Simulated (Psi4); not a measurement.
# CHClGaNO (SMILES O=C=[N][GaH][Cl]) at M06-L/6-31G(d) (spherical functions)

What is the vertical ionisation energy of CHClGaNO at M06-L/6-31G* (spherical functions)? 

Program for the calculation: Psi4 1.11.

1 further run of the same task is left out (set aside as unsound or not needed).

### 1 The structure to begin with

CHClGaNO has 6 atoms, charge 0, and is taken as a singlet. As SMILES, `O=C=[N][GaH][Cl]`. Geometry: relaxed at PBE0-D4/def2-TZVP. This is one conformer, not always the lowest.

Bond lengths: O1–C2 1.163 Å, C2–N3 1.203 Å, N3–Ga4 1.824 Å, Ga4–Cl5 2.132 Å, Ga4–H6 1.540 Å. Angles: O1–C2–N3 176.4°, C2–N3–Ga4 142.4°, N3–Ga4–Cl5 115.2°, N3–Ga4–H6 121.8°, Cl5–Ga4–H6 123.0°.

### 2 Energy and gradient at M06-L/6-31G(d) (spherical functions)

File job.py:

```python
import psi4

psi4.set_memory('1600 MB')
psi4.set_num_threads(1)
psi4.core.set_output_file('run.log', False)

geom = psi4.geometry("""
0 1
O     -0.700200    -2.626600    -0.696700
C     -0.691800    -1.486000    -0.467600
N     -0.756800    -0.304700    -0.247900
Ga     0.248500     1.124400     0.275700
Cl     2.297400     0.694600     0.677800
H     -0.354900     2.534400     0.412700
symmetry c1
""")

psi4.set_options({
    'basis': '6-31G*',
    'puream': True,
    'e_convergence': 1e-09,
    'd_convergence': 1e-08,
    'scf_type': 'pk',
    'dft_radial_points': 99,
    'dft_spherical_points': 590,
})

energy_value = psi4.gradient("m06-l", molecule=geom)
print('gradient / Eh bohr^-1')
print(energy_value.np.round(6))
```

Run with:

```
$ python job.py
```

run.log, cut to the lines that bear on the results:

```text
[...]
  Running in c1 symmetry.
[...]
  Nuclear repulsion =  378.168382856798132
[...]
  Multiplicity = 1
[...]
  Nalpha       = 35
  Nbeta        = 35
[...]
    Number of basis functions: 94
[...]
   @RKS iter   1: -2551.25264031460119   -1.16474e+00   3.31743e-02 ADIIS/DIIS
[...]
   @RKS iter  14: -2553.45609288460355   -1.72804e-11   9.03680e-09 DIIS
[...]
    Orbital Energies [Eh]
    ---------------------
    Doubly Occupied:
       1A   -371.974110     2A   -101.170072     3A    -45.900776
       4A    -40.560430     5A    -40.556378     6A    -40.555574
       7A    -19.038670     8A    -14.206480     9A    -10.194874
      10A     -9.403886    11A     -7.110370    12A     -7.105046
      13A     -7.103853    14A     -5.580763    15A     -3.820699
      16A     -3.812546    17A     -3.809488    18A     -1.082300
      19A     -0.902869    20A     -0.833127    21A     -0.817075
      22A     -0.815151    23A     -0.814582    24A     -0.812815
      25A     -0.770113    26A     -0.526170    27A     -0.466123
      28A     -0.429843    29A     -0.428348    30A     -0.399670
      31A     -0.349921    32A     -0.316697    33A     -0.303429
      34A     -0.283167    35A     -0.280847
[...]
  @RKS Final Energy: -2553.45609288460355
   => Energetics <=
    Nuclear Repulsion Energy =            378.1683828567981323
    One-Electron Energy =               -4300.8414354287360766
    Two-Electron Energy =                1493.8374952181095523
    DFT Exchange-Correlation Energy =    -124.6205355307752143
    Empirical Dispersion Energy =           0.0000000000000000
    VV10 Nonlocal Energy =                  0.0000000000000000
    Total Energy =                      -2553.4560928846035495
[...]
 Multipole Moments:
 ------------------------------------------------------------------------------------
     Multipole            Electronic (a.u.)      Nuclear  (a.u.)        Total (a.u.)
 ------------------------------------------------------------------------------------
 L = 1.  Multiply by 2.5417464519 to convert [e a0] to [Debye]
 Dipole X            :          0.7759407           -1.0890855           -0.3131448
 Dipole Y            :          4.7311536           -3.8438148            0.8873388
 Dipole Z            :          1.1262642           -1.0242108            0.1020534
 Magnitude           :                                                    0.9464908
[...]
  -Total Gradient:
     Atom            X                  Y                   Z
    ------   -----------------  -----------------  -----------------
       1        0.001015422980     0.026113885904     0.005438122332
       2       -0.003158390598    -0.004710443793    -0.001684830888
       3        0.005448094501    -0.017054078219    -0.002100569007
       4        0.000573390519    -0.002716245693    -0.000405621037
       5       -0.004964000636     0.000847134505    -0.001012400096
       6        0.000967546596    -0.002417214673    -0.000250266221
[...]
```

Standard output:

```text
gradient / Eh bohr^-1
[[ 0.001015  0.026114  0.005438]
 [-0.003158 -0.00471  -0.001685]
 [ 0.005448 -0.017054 -0.002101]
 [ 0.000573 -0.002716 -0.000406]
 [-0.004964  0.000847 -0.001012]
 [ 0.000968 -0.002417 -0.00025 ]]
```

Run time: 25 s. Hardware: 1 thread of Intel Xeon 6975P-C (Granite Rapids), shared host; peak memory 0.91 GiB.

### 3 The doublet cation, same level

File chclgano.inp:

```
memory 1.6 GB

molecule {
  1 2
  O     -0.700200    -2.626600    -0.696700
  C     -0.691800    -1.486000    -0.467600
  N     -0.756800    -0.304700    -0.247900
  Ga     0.248500     1.124400     0.275700
  Cl     2.297400     0.694600     0.677800
  H     -0.354900     2.534400     0.412700
  symmetry c1
}

set {
  reference            uks
  puream               true
  e_convergence        1e-09
  d_convergence        1e-08
  scf_type             pk
  dft_radial_points    99
  dft_spherical_points 590
  maxiter              100
}

energy_value, wavefunction = gradient('m06-l/6-31G*', return_wfn=True)
oeprop(wavefunction, 'QUADRUPOLE', 'MAYER_INDICES', 'LOWDIN_CHARGES', title='M06-L')
print_variables()
```

Run with:

```
$ psi4 chclgano.inp chclgano.out -n 1
```

chclgano.out, cut to the lines that bear on the results:

```text
[...]
  Running in c1 symmetry.
[...]
  Nuclear repulsion =  378.168382856798132
[...]
  Multiplicity = 2
[...]
  Nalpha       = 35
  Nbeta        = 34
[...]
    Number of basis functions: 94
[...]
   @UKS iter   1: -2550.71049232106088   -6.22587e-01   3.34598e-02 ADIIS/DIIS
[...]
   @UKS iter  50: -2553.06282955209554   -2.72848e-12   2.79931e-09 DIIS
[...]
   @S^2 Observed:                7.582572087E-01
[...]
  @UKS Final Energy: -2553.06282955209554
   => Energetics <=
    Nuclear Repulsion Energy =            378.1683828567981323
    One-Electron Energy =               -4284.6052359414989041
    Two-Electron Energy =                1477.6219303173002118
    DFT Exchange-Correlation Energy =    -124.2479067846950329
    Empirical Dispersion Energy =           0.0000000000000000
    VV10 Nonlocal Energy =                  0.0000000000000000
    Total Energy =                      -2553.0628295520955362
[...]
  -Total Gradient:
     Atom            X                  Y                   Z
    ------   -----------------  -----------------  -----------------
       1        0.000102071578     0.011625159682     0.002336251520
       2        0.004183491238     0.033563227363     0.007681849420
       3        0.002458521676    -0.011286381608    -0.001666847654
       4       -0.001719672562    -0.043905464715    -0.009146523905
       5       -0.005484488057     0.009515505876     0.000588107458
       6        0.000359452107     0.000564212828     0.000198349242
[...]
 Multipole Moments:
 ------------------------------------------------------------------------------------
     Multipole            Electronic (a.u.)      Nuclear  (a.u.)        Total (a.u.)
 ------------------------------------------------------------------------------------
 L = 1.  Multiply by 2.5417464519 to convert [e a0] to [Debye]
 Dipole X            :          0.6125480           -1.0890855           -0.4765374
 Dipole Y            :          3.7972660           -3.8438148           -0.0465488
 Dipole Z            :          0.9015042           -1.0242108           -0.1227066
 Magnitude           :                                                    0.4942789
 L = 2.  Multiply by 1.3450342976 to convert [e a0^2] to [Debye ang]
 Quadrupole XX       :       -342.0334932          316.1482912          -25.8852019
 Quadrupole XY       :       -174.9950975          177.5767440            2.5816465
[...]
```

Run time: 88 s. Hardware: 1 thread of Intel Xeon 6975P-C (Granite Rapids), shared host; peak memory 0.92 GiB.

### 4 What came out

Level: M06-L/6-31G* (spherical functions).

```
                                          quantity           value
                    singlet CHClGaNO: total energy  -2553.45609 Eh
                   singlet CHClGaNO: dipole moment          2.41 D
                     singlet CHClGaNO: HOMO energy        -7.64 eV
                     singlet CHClGaNO: LUMO energy        -2.41 eV
                   singlet CHClGaNO: HOMO–LUMO gap         5.24 eV
        singlet CHClGaNO: largest force on an atom      1.373 eV/Å
                      doublet cation: total energy  -2553.06283 Eh
doublet cation: HOMO energy (highest over α and β)       -13.97 eV
 doublet cation: LUMO energy (lowest over α and β)       -13.67 eV
                              doublet cation: ⟨S²⟩           0.758
          doublet cation: largest force on an atom      2.308 eV/Å
vertical ionisation energy (to the doublet cation)       10.701 eV
```

**Reading.** Removing an electron at fixed nuclei costs 10.70 eV (1033 kJ/mol). The largest force (singlet CHClGaNO) is 1.37 eV/Å: the shape isn't a stationary point for this species at this level. −ε(HOMO) before ionisation, 7.64 eV, is 3.06 eV below this ionisation energy.
